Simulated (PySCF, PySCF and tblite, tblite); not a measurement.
# C₄H₅BrO₂: telling isomers apart by computed NMR, part 3 of 4

PySCF and tblite. Atoms count from 0. Earlier steps stand in the parts before.

## 13. GFN2-xTB relaxation, isomer B, conformer 1

Job settings and geometry (Å):

```
{"job": {"xc": "GFN2-xTB", "basis": "xTB", "kind": "relax"}, "charge": 0, "multiplicity": 1}
O     -0.789100     1.707400     0.361000
C     -1.515700     0.716000     0.342600
C     -1.008800    -0.671600     0.067500
Br    -2.288600    -2.030100     0.199300
C      0.253000    -0.935600    -0.272900
C      1.366300     0.040900    -0.461100
O      1.647200     0.687900     0.767900
H     -2.583400     0.791400     0.574300
H      0.540200    -1.970900    -0.469500
H      1.148400     0.780100    -1.231300
H      2.274000    -0.494300    -0.765000
H      0.957600     1.378200     0.861200
```

The program printed:

```text
step      E/eV     max force
  0    -633.05333    1.823
  1    -633.10466    1.922
  2    -633.13366    0.353
  3    -633.14063    0.313
  4    -633.14998    0.202
  5    -633.15565    0.208
  6    -633.15978    0.229
  7    -633.16258    0.208
  8    -633.16496    0.138
  9    -633.16633    0.082
 10    -633.16696    0.067
 11    -633.16740    0.057
 12    -633.16789    0.067
 13    -633.16831    0.062
 14    -633.16858    0.049
 15    -633.16877    0.044
 16    -633.16895    0.037
 17    -633.16895    0.037
 18    -633.16904    0.033
 19    -633.16916    0.031
 20    -633.16925    0.041
 21    -633.16940    0.045
 22    -633.16952    0.039
 23    -633.16965    0.046
 24    -633.16981    0.047
 25    -633.17000    0.049
 26    -633.17018    0.034
 27    -633.17033    0.038
 28    -633.17048    0.034
 29    -633.17064    0.033
 30    -633.17077    0.031
 31    -633.17089    0.027
 32    -633.17100    0.031
 33    -633.17114    0.042
 34    -633.17129    0.041
 35    -633.17140    0.024
 36    -633.17146    0.022
 37    -633.17152    0.021
 38    -633.17161    0.032
 39    -633.17172    0.032
 40    -633.17183    0.033
 41    -633.17193    0.037
 42    -633.17203    0.037
 43    -633.17216    0.035
 44    -633.17235    0.039
 45    -633.17260    0.048
 46    -633.17288    0.044
 47    -633.17315    0.039
 48    -633.17339    0.044
 49    -633.17359    0.043
 50    -633.17378    0.034
 51    -633.17402    0.040
 52    -633.17433    0.054
 53    -633.17472    0.060
 54    -633.17513    0.055
 55    -633.17547    0.055
 56    -633.17575    0.067
 57    -633.17560    0.114
 58    -633.17623    0.068
 59    -633.17650    0.054
 60    -633.17767    0.047
 61    -633.17797    0.049
 62    -633.17827    0.040
 63    -633.17838    0.032
 64    -633.17852    0.033
 65    -633.17867    0.029
 66    -633.17876    0.039
 67    -633.17885    0.040
 68    -633.17898    0.033
 69    -633.17913    0.035
 70    -633.17924    0.022
 71    -633.17931    0.025
 72    -633.17935    0.018
 73    -633.17941    0.025
 74    -633.17948    0.025
 75    -633.17954    0.018
 76    -633.17957    0.013
 77    -633.17959    0.012
 78    -633.17960    0.010
 79    -633.17962    0.011
 80    -633.17963    0.010
 81    -633.17964    0.011
 82    -633.17965    0.009
 83    -633.17966    0.009
 84    -633.17966    0.008
 85    -633.17966    0.006
 86    -633.17967    0.004
 87    -633.17967    0.003
```

The energy fell by 0.126 eV, and the atoms moved 0.28 Å (root mean square).

GFN2-xTB relaxation, isomer B, conformer 2:

Job settings and geometry (Å):

```
{"job": {"xc": "GFN2-xTB", "basis": "xTB", "kind": "relax"}, "charge": 0, "multiplicity": 1}
O      1.288400    -1.170700     1.373100
C      1.847600    -0.407300     0.587800
C      1.173600     0.607000    -0.240200
Br     2.281000     1.854600    -1.108700
C     -0.172100     0.669200    -0.373600
C     -1.182600    -0.265400     0.196200
O     -2.322500    -0.218700    -0.648100
H      2.956000    -0.437500     0.492900
H     -0.589300     1.466600    -0.986200
H     -1.479700     0.059900     1.203700
H     -0.834200    -1.302100     0.218400
H     -2.965200    -0.856200    -0.268300
```

The program printed:

```text
step      E/eV     max force
  0    -633.00696    1.904
  1    -633.04734    1.886
  2    -633.07483    0.372
  3    -633.08276    0.314
  4    -633.09300    0.262
  5    -633.09956    0.255
  6    -633.10259    0.125
  7    -633.10477    0.125
  8    -633.10687    0.127
  9    -633.10851    0.105
 10    -633.10938    0.080
 11    -633.10995    0.081
 12    -633.11057    0.077
 13    -633.11130    0.094
 14    -633.11212    0.082
 15    -633.11296    0.076
 16    -633.11368    0.065
 17    -633.11425    0.059
 18    -633.11476    0.075
 19    -633.11533    0.065
 20    -633.11603    0.077
 21    -633.11672    0.081
 22    -633.11724    0.071
 23    -633.11766    0.059
 24    -633.11811    0.063
 25    -633.11863    0.072
 26    -633.11911    0.059
 27    -633.11946    0.051
 28    -633.11973    0.042
 29    -633.12005    0.052
 30    -633.12044    0.064
 31    -633.12084    0.059
 32    -633.12120    0.062
 33    -633.12156    0.059
 34    -633.12199    0.060
 35    -633.12255    0.073
 36    -633.12329    0.083
 37    -633.12426    0.086
 38    -633.12540    0.092
 39    -633.12643    0.086
 40    -633.12731    0.095
 41    -633.12825    0.093
 42    -633.12916    0.084
 43    -633.12993    0.073
 44    -633.13058    0.127
 45    -633.13133    0.083
 46    -633.13250    0.062
 47    -633.13314    0.061
 48    -633.13358    0.041
 49    -633.13376    0.034
 50    -633.13376    0.034
 51    -633.13385    0.027
 52    -633.13403    0.048
 53    -633.13407    0.040
 54    -633.13414    0.040
 55    -633.13450    0.038
 56    -633.13460    0.033
 57    -633.13472    0.023
 58    -633.13477    0.021
 59    -633.13483    0.019
 60    -633.13486    0.016
 61    -633.13489    0.018
 62    -633.13492    0.014
 63    -633.13494    0.011
 64    -633.13495    0.009
 65    -633.13496    0.009
 66    -633.13497    0.009
 67    -633.13498    0.009
 68    -633.13499    0.008
 69    -633.13500    0.007
 70    -633.13500    0.005
 71    -633.13501    0.005
 72    -633.13501    0.006
 73    -633.13502    0.006
 74    -633.13502    0.006
 75    -633.13502    0.006
 76    -633.13503    0.006
 77    -633.13504    0.006
 78    -633.13504    0.006
 79    -633.13504    0.006
 80    -633.13505    0.005
 81    -633.13505    0.005
 82    -633.13505    0.005
 83    -633.13505    0.004
 84    -633.13506    0.005
 85    -633.13506    0.005
 86    -633.13506    0.006
 87    -633.13506    0.005
 88    -633.13507    0.004
 89    -633.13507    0.005
 90    -633.13507    0.005
 91    -633.13507    0.005
 92    -633.13508    0.006
 93    -633.13508    0.009
 94    -633.13509    0.008
 95    -633.13510    0.008
 96    -633.13510    0.007
 97    -633.13511    0.010
 98    -633.13512    0.011
 99    -633.13513    0.009
100    -633.13513    0.007
101    -633.13514    0.006
102    -633.13514    0.004
```

Gain 0.128 eV; displacement 0.26 Å root mean square.

## 14. Shieldings, isomer B, conformer 1: wB97X-D/pcSseg-1 in dichloromethane

Job settings and geometry (Å):

```
{"job": {"xc": "wB97X-D", "basis": "pcSseg-1", "solvent": "dichloromethane", "kind": "nmr", "pop": false}, "charge": 0, "multiplicity": 1}
O     -0.940029     1.742239     0.453434
C     -1.526444     0.688679     0.519914
C     -0.996680    -0.595848     0.066259
Br    -2.326802    -1.975492     0.032925
C      0.240699    -0.890125    -0.359611
C      1.452008    -0.005545    -0.400200
O      1.603564     0.921813     0.621484
H     -2.557886     0.632299     0.904494
H      0.417780    -1.889998    -0.735781
H      1.452543     0.483599    -1.393698
H      2.339870    -0.644157    -0.354335
H      0.842576     1.531849     0.619090
```

The program printed:

```text
coarse grid: 50776 points
cycle   1  E = -2879.4628737135  dE =  5.170e-02  |g| = 1.171e+00  |ddm| = 3.299e+00
cycle   2  E = -2879.3271712479  dE =  1.357e-01  |g| = 1.383e+00  |ddm| = 1.742e+00
cycle   3  E = -2879.6511684665  dE = -3.240e-01  |g| = 2.109e-01  |ddm| = 1.142e+00
cycle   4  E = -2879.6575822335  dE = -6.414e-03  |g| = 7.866e-02  |ddm| = 1.622e-01
cycle   5  E = -2879.6585341346  dE = -9.519e-04  |g| = 1.616e-02  |ddm| = 6.102e-02
cycle   6  E = -2879.6585953243  dE = -6.119e-05  |g| = 5.368e-03  |ddm| = 2.031e-02
cycle   7  E = -2879.6586046632  dE = -9.339e-06  |g| = 1.459e-03  |ddm| = 1.065e-02
final grid: 107184 points
cycle   8  E = -2879.6583910465  dE = -2.677e-06  |g| = 1.458e-03  |ddm| = 5.744e-03
cycle   9  E = -2879.6583912085  dE = -1.620e-07  |g| = 1.420e-03  |ddm| = 1.780e-03
cycle  10  E = -2879.6583914746  dE = -2.661e-07  |g| = 2.524e-04  |ddm| = 1.058e-03
cycle  11  E = -2879.6583914970  dE = -2.236e-08  |g| = 1.423e-04  |ddm| = 3.052e-04
cycle  12  E = -2879.6583915073  dE = -1.032e-08  |g| = 4.245e-05  |ddm| = 3.532e-04
cycle  13  E = -2879.6583915082  dE = -8.863e-10  |g| = 1.517e-05  |ddm| = 8.548e-05
converged SCF energy = -2879.6583915082

GIAO shielding tensors (ppm)
atom      isotropic    diamagn.    paramagn.     s11        s22        s33       span
  0 O     -282.464     404.280    -686.744   -849.046   -340.889    342.544   1191.590
  1 C      -15.902     241.853    -257.754    -91.695    -38.482     82.472    174.167
  2 C       51.332     259.003    -207.671    -46.128     94.172    105.953    152.081
  3 Br    2021.408    3121.968   -1100.560   1516.628   1585.603   2961.991   1445.363
  4 C       13.531     255.918    -242.387   -107.533     13.634    134.490    242.023
  5 C      120.159     240.434    -120.276     96.447    116.135    147.893     51.446
  6 O      307.428     392.621     -85.193    266.658    297.793    357.833     91.175
  7 H       22.161      26.782      -4.621     18.312     21.161     27.009      8.697
  8 H       23.980      30.501      -6.520     19.828     21.187     30.926     11.099
  9 H       26.804      27.700      -0.896     22.498     26.417     31.498      9.000
 10 H       26.976      27.221      -0.245     21.827     27.032     32.069     10.242
 11 H       27.318      32.274      -4.956     15.716     24.024     42.213     26.497
```

Run time: 25 s. Hardware: 1 thread of Intel Xeon Platinum 8488C, shared host; peak memory 1.1 GiB.

This run: HOMO -9.40 eV, LUMO -0.67 eV; dipole 2.76 D.

## 15. Single-point energy, isomer B, conformer 1: B3LYP/def2-SVP in dichloromethane

Changed since step 14:

```diff
@@ -1,2 +1,2 @@
-{"job": {"xc": "wB97X-D", "basis": "pcSseg-1", "solvent": "dichloromethane", "kind": "nmr", "pop": false}, "charge": 0, "multiplicity": 1}
+{"job": {"xc": "B3LYP", "basis": "def2-SVP", "solvent": "dichloromethane", "kind": "sp"}, "charge": 0, "multiplicity": 1}
 O     -0.940029     1.742239     0.453434
```

The program printed:

```text
coarse grid: 50776 points
cycle   1  E = -2879.3177974558  dE = -2.640e-02  |g| = 9.438e-01  |ddm| = 3.877e+00
cycle   2  E = -2878.8132670253  dE =  5.045e-01  |g| = 1.830e+00  |ddm| = 2.918e+00
cycle   3  E = -2879.4752458655  dE = -6.620e-01  |g| = 2.443e-01  |ddm| = 2.222e+00
cycle   4  E = -2879.4859115498  dE = -1.067e-02  |g| = 9.601e-02  |ddm| = 3.045e-01
cycle   5  E = -2879.4875634155  dE = -1.652e-03  |g| = 1.391e-02  |ddm| = 9.180e-02
cycle   6  E = -2879.4876047006  dE = -4.129e-05  |g| = 5.595e-03  |ddm| = 2.115e-02
cycle   7  E = -2879.4876121869  dE = -7.486e-06  |g| = 1.676e-03  |ddm| = 7.343e-03
final grid: 107184 points
cycle   8  E = -2879.4875777081  dE =  1.281e-06  |g| = 2.874e-03  |ddm| = 5.365e-03
cycle   9  E = -2879.4875727481  dE =  4.960e-06  |g| = 5.440e-03  |ddm| = 8.433e-03
cycle  10  E = -2879.4875796385  dE = -6.890e-06  |g| = 5.124e-04  |ddm| = 5.510e-03
cycle  11  E = -2879.4875796877  dE = -4.917e-08  |g| = 6.976e-05  |ddm| = 4.772e-04
cycle  12  E = -2879.4875796886  dE = -9.645e-10  |g| = 1.419e-05  |ddm| = 6.933e-05
converged SCF energy = -2879.4875796886
```

Run time: 7.2 s. Hardware: 1 thread of Intel Xeon Platinum 8488C, shared host; peak memory 0.73 GiB.

In short: HOMO -7.16 eV, LUMO -2.47 eV; dipole 2.46 D.

## 16. Shieldings, isomer B, conformer 2: wB97X-D/pcSseg-1 in dichloromethane

Job settings and geometry (Å):

```
{"job": {"xc": "wB97X-D", "basis": "pcSseg-1", "solvent": "dichloromethane", "kind": "nmr", "pop": false}, "charge": 0, "multiplicity": 1}
O      1.211778    -1.188518     1.303037
C      1.800495    -0.335188     0.687216
C      1.150199     0.590376    -0.237154
Br     2.309508     1.841107    -1.079270
C     -0.161944     0.597934    -0.507015
C     -1.148592    -0.335966     0.096244
O     -2.421657    -0.038411    -0.420095
H      2.891301    -0.192642     0.780763
H     -0.584642     1.309439    -1.203451
H     -1.123007    -0.235522     1.193401
H     -0.852930    -1.373714    -0.127496
H     -3.069310    -0.639580    -0.039177
```

The program printed:

```text
coarse grid: 50776 points
cycle   1  E = -2879.4586714651  dE =  4.306e-02  |g| = 1.181e+00  |ddm| = 3.327e+00
cycle   2  E = -2879.3068185204  dE =  1.519e-01  |g| = 1.423e+00  |ddm| = 1.913e+00
cycle   3  E = -2879.6504956931  dE = -3.437e-01  |g| = 2.118e-01  |ddm| = 1.268e+00
cycle   4  E = -2879.6570763193  dE = -6.581e-03  |g| = 7.502e-02  |ddm| = 1.671e-01
cycle   5  E = -2879.6579403131  dE = -8.640e-04  |g| = 1.563e-02  |ddm| = 5.841e-02
cycle   6  E = -2879.6580014216  dE = -6.111e-05  |g| = 5.356e-03  |ddm| = 2.158e-02
cycle   7  E = -2879.6580111865  dE = -9.765e-06  |g| = 1.514e-03  |ddm| = 1.100e-02
final grid: 107184 points
cycle   8  E = -2879.6579999574  dE = -2.419e-06  |g| = 1.673e-03  |ddm| = 5.594e-03
cycle   9  E = -2879.6580000930  dE = -1.356e-07  |g| = 1.784e-03  |ddm| = 2.109e-03
cycle  10  E = -2879.6580005077  dE = -4.147e-07  |g| = 3.095e-04  |ddm| = 1.341e-03
cycle  11  E = -2879.6580005401  dE = -3.238e-08  |g| = 1.461e-04  |ddm| = 3.408e-04
cycle  12  E = -2879.6580005556  dE = -1.550e-08  |g| = 2.819e-05  |ddm| = 4.891e-04
cycle  13  E = -2879.6580005561  dE = -5.566e-10  |g| = 1.228e-05  |ddm| = 8.245e-05
converged SCF energy = -2879.6580005561

GIAO shielding tensors (ppm)
atom      isotropic    diamagn.    paramagn.     s11        s22        s33       span
  0 O     -318.838     405.083    -723.921   -940.685   -366.413    350.584   1291.269
  1 C      -13.297     240.499    -253.796    -91.352    -27.334     78.795    170.148
  2 C       56.919     259.957    -203.038    -40.991    104.290    107.458    148.449
  3 Br    2097.421    3121.786   -1024.365   1640.312   1677.899   2974.051   1333.739
  4 C       14.956     251.971    -237.016    -87.454      8.510    123.811    211.264
  5 C      116.315     243.871    -127.556     99.532    106.660    142.752     43.220
  6 O      314.548     386.832     -72.284    257.580    297.730    388.334    130.754
  7 H       22.218      26.449      -4.231     18.634     21.393     26.627      7.993
  8 H       23.990      30.422      -6.433     19.656     21.180     31.132     11.476
  9 H       26.456      29.851      -3.395     21.503     27.631     30.235      8.732
 10 H       26.454      29.928      -3.475     21.504     27.610     30.248      8.743
 11 H       30.172      29.180       0.992     20.147     26.136     44.233     24.086
```

Wall time 25 s (1 thread of Intel Xeon Platinum 8488C, shared host); peak memory 1.1 GiB.

Key values: HOMO -9.20 eV, LUMO -0.39 eV; dipole 1.11 D.

## 17. Single-point energy, isomer B, conformer 2: B3LYP/def2-SVP in dichloromethane

Changed since step 16:

```diff
@@ -1,2 +1,2 @@
-{"job": {"xc": "wB97X-D", "basis": "pcSseg-1", "solvent": "dichloromethane", "kind": "nmr", "pop": false}, "charge": 0, "multiplicity": 1}
+{"job": {"xc": "B3LYP", "basis": "def2-SVP", "solvent": "dichloromethane", "kind": "sp"}, "charge": 0, "multiplicity": 1}
 O      1.211778    -1.188518     1.303037
```

The program printed:

```text
coarse grid: 50776 points
cycle   1  E = -2879.3088594007  dE = -2.625e-02  |g| = 9.620e-01  |ddm| = 3.898e+00
cycle   2  E = -2878.7656155874  dE =  5.432e-01  |g| = 1.884e+00  |ddm| = 3.283e+00
cycle   3  E = -2879.4726602402  dE = -7.070e-01  |g| = 2.541e-01  |ddm| = 2.506e+00
cycle   4  E = -2879.4842518222  dE = -1.159e-02  |g| = 9.449e-02  |ddm| = 3.271e-01
cycle   5  E = -2879.4858671735  dE = -1.615e-03  |g| = 1.322e-02  |ddm| = 9.063e-02
cycle   6  E = -2879.4859044168  dE = -3.724e-05  |g| = 4.966e-03  |ddm| = 1.834e-02
cycle   7  E = -2879.4859095454  dE = -5.129e-06  |g| = 1.545e-03  |ddm| = 6.040e-03
final grid: 107184 points
cycle   8  E = -2879.4858868689  dE =  1.289e-06  |g| = 2.865e-03  |ddm| = 5.315e-03
cycle   9  E = -2879.4858815858  dE =  5.283e-06  |g| = 5.666e-03  |ddm| = 8.446e-03
cycle  10  E = -2879.4858887510  dE = -7.165e-06  |g| = 4.506e-04  |ddm| = 5.569e-03
cycle  11  E = -2879.4858887926  dE = -4.161e-08  |g| = 5.995e-05  |ddm| = 4.607e-04
cycle  12  E = -2879.4858887933  dE = -7.476e-10  |g| = 1.298e-05  |ddm| = 6.232e-05
converged SCF energy = -2879.4858887933
```

Run time: 7.2 s. Hardware: 1 thread of Intel Xeon Platinum 8488C, shared host; peak memory 0.73 GiB.

Key values: HOMO -6.95 eV, LUMO -2.18 eV; dipole 1.25 D.

## 18. Couplings, isomer B, conformer 1: B3LYP/6-31G*+pcJ-1

Job settings and geometry (Å):

```
{"job": {"xc": "B3LYP", "basis": {"default": "6-31G*", "H": "pcJ-1"}, "nuclei": ["H", "F", "P", "Si", "B"], "kind": "j"}, "charge": 0, "multiplicity": 1}
O     -0.940029     1.742239     0.453434
C     -1.526444     0.688679     0.519914
C     -0.996680    -0.595848     0.066259
Br    -2.326802    -1.975492     0.032925
C      0.240699    -0.890125    -0.359611
C      1.452008    -0.005545    -0.400200
O      1.603564     0.921813     0.621484
H     -2.557886     0.632299     0.904494
H      0.417780    -1.889998    -0.735781
H      1.452543     0.483599    -1.393698
H      2.339870    -0.644157    -0.354335
H      0.842576     1.531849     0.619090
```

The program printed:

```text
coarse grid: 50776 points
cycle   1  E = -2879.5267046202  dE =  6.208e-02  |g| = 9.725e-01  |ddm| = 3.402e+00
cycle   2  E = -2878.8000727641  dE =  7.266e-01  |g| = 2.096e+00  |ddm| = 2.821e+00
cycle   3  E = -2879.6934996487  dE = -8.934e-01  |g| = 2.835e-01  |ddm| = 2.285e+00
cycle   4  E = -2879.7078571836  dE = -1.436e-02  |g| = 1.359e-01  |ddm| = 3.575e-01
cycle   5  E = -2879.7112118897  dE = -3.355e-03  |g| = 2.190e-02  |ddm| = 1.172e-01
cycle   6  E = -2879.7113363189  dE = -1.244e-04  |g| = 7.097e-03  |ddm| = 3.521e-02
cycle   7  E = -2879.7113448144  dE = -8.496e-06  |g| = 2.049e-03  |ddm| = 7.075e-03
final grid: 107184 points
cycle   8  E = -2879.7113100201  dE =  2.423e-06  |g| = 3.840e-03  |ddm| = 6.773e-03
cycle   9  E = -2879.7112991645  dE =  1.086e-05  |g| = 7.958e-03  |ddm| = 1.146e-02
cycle  10  E = -2879.7113134418  dE = -1.428e-05  |g| = 8.774e-04  |ddm| = 7.438e-03
cycle  11  E = -2879.7113136102  dE = -1.684e-07  |g| = 4.703e-05  |ddm| = 8.027e-04
cycle  12  E = -2879.7113136107  dE = -4.861e-10  |g| = 1.503e-05  |ddm| = 5.773e-05
converged SCF energy = -2879.7113136107

Indirect spin-spin couplings (Hz)
  i      j    bonds     total        FC       PSO       DSO        SD
  7 H    8 H    4      1.715     2.378     1.140    -1.802         -
  7 H    9 H    5     -0.631    -0.257     0.850    -1.223         -
  7 H   10 H    5     -0.783    -0.307     1.023    -1.498         -
  7 H   11 H    6     -0.181     0.061     0.615    -0.858         -
  8 H    9 H    3      3.493     3.495     0.832    -0.834         -
  8 H   10 H    3      9.323     8.765    -0.130     0.688         -
  8 H   11 H    4     -1.042    -0.461     1.221    -1.802         -
  9 H   10 H    2    -22.360   -22.144     1.655    -1.871         -
  9 H   11 H    3      2.029     2.052     0.454    -0.476         -
 10 H   11 H    3     15.651    16.843     3.037    -4.229         -
```

Wall time 17 s (1 thread of Intel Xeon Platinum 8488C, shared host); peak memory 0.92 GiB.

Key values: HOMO -7.27 eV, LUMO -2.58 eV; dipole 1.90 D.

## 19. Couplings, isomer B, conformer 2: B3LYP/6-31G*+pcJ-1

Job settings and geometry (Å):

```
{"job": {"xc": "B3LYP", "basis": {"default": "6-31G*", "H": "pcJ-1"}, "nuclei": ["H", "F", "P", "Si", "B"], "kind": "j"}, "charge": 0, "multiplicity": 1}
O      1.211778    -1.188518     1.303037
C      1.800495    -0.335188     0.687216
C      1.150199     0.590376    -0.237154
Br     2.309508     1.841107    -1.079270
C     -0.161944     0.597934    -0.507015
C     -1.148592    -0.335966     0.096244
O     -2.421657    -0.038411    -0.420095
H      2.891301    -0.192642     0.780763
H     -0.584642     1.309439    -1.203451
H     -1.123007    -0.235522     1.193401
H     -0.852930    -1.373714    -0.127496
H     -3.069310    -0.639580    -0.039177
```

The program printed:

```text
coarse grid: 50776 points
cycle   1  E = -2879.5177211247  dE =  6.172e-02  |g| = 9.885e-01  |ddm| = 3.412e+00
cycle   2  E = -2878.7706184198  dE =  7.471e-01  |g| = 2.121e+00  |ddm| = 2.920e+00
cycle   3  E = -2879.6855628647  dE = -9.149e-01  |g| = 3.279e-01  |ddm| = 2.381e+00
cycle   4  E = -2879.7058356992  dE = -2.027e-02  |g| = 1.214e-01  |ddm| = 3.877e-01
cycle   5  E = -2879.7084723237  dE = -2.637e-03  |g| = 2.013e-02  |ddm| = 1.035e-01
cycle   6  E = -2879.7085767212  dE = -1.044e-04  |g| = 8.155e-03  |ddm| = 3.393e-02
cycle   7  E = -2879.7085876855  dE = -1.096e-05  |g| = 2.986e-03  |ddm| = 7.906e-03
cycle   8  E = -2879.7085894673  dE = -1.782e-06  |g| = 1.321e-03  |ddm| = 3.359e-03
final grid: 107184 points
cycle   9  E = -2879.7085660593  dE =  1.367e-06  |g| = 2.757e-03  |ddm| = 4.121e-03
cycle  10  E = -2879.7085596208  dE =  6.438e-06  |g| = 5.932e-03  |ddm| = 7.662e-03
cycle  11  E = -2879.7085678670  dE = -8.246e-06  |g| = 2.750e-04  |ddm| = 5.186e-03
cycle  12  E = -2879.7085678822  dE = -1.524e-08  |g| = 6.172e-05  |ddm| = 2.590e-04
cycle  13  E = -2879.7085678830  dE = -7.522e-10  |g| = 6.301e-06  |ddm| = 5.413e-05
converged SCF energy = -2879.7085678830

Indirect spin-spin couplings (Hz)
  i      j    bonds     total        FC       PSO       DSO        SD
  7 H    8 H    4      2.124     2.774     1.163    -1.813         -
  7 H    9 H    5     -0.726    -0.412     0.773    -1.088         -
  7 H   10 H    5     -0.732    -0.418     0.771    -1.085         -
  7 H   11 H    6     -0.380    -0.008     0.856    -1.229         -
  8 H    9 H    3      4.843     5.277     1.388    -1.821         -
  8 H   10 H    3      4.882     5.318     1.391    -1.827         -
  8 H   11 H    4     -0.511     0.163     1.990    -2.664         -
  9 H   10 H    2    -27.148   -27.152     1.396    -1.392         -
  9 H   11 H    3      1.393     1.476     0.735    -0.819         -
 10 H   11 H    3      1.466     1.543     0.723    -0.800         -
```

It took 17 s on 1 thread of Intel Xeon Platinum 8488C, shared host; peak memory 0.92 GiB.

Key values: HOMO -7.02 eV, LUMO -2.17 eV; dipole 1.19 D.

(Part 3 of 4 ends here.)
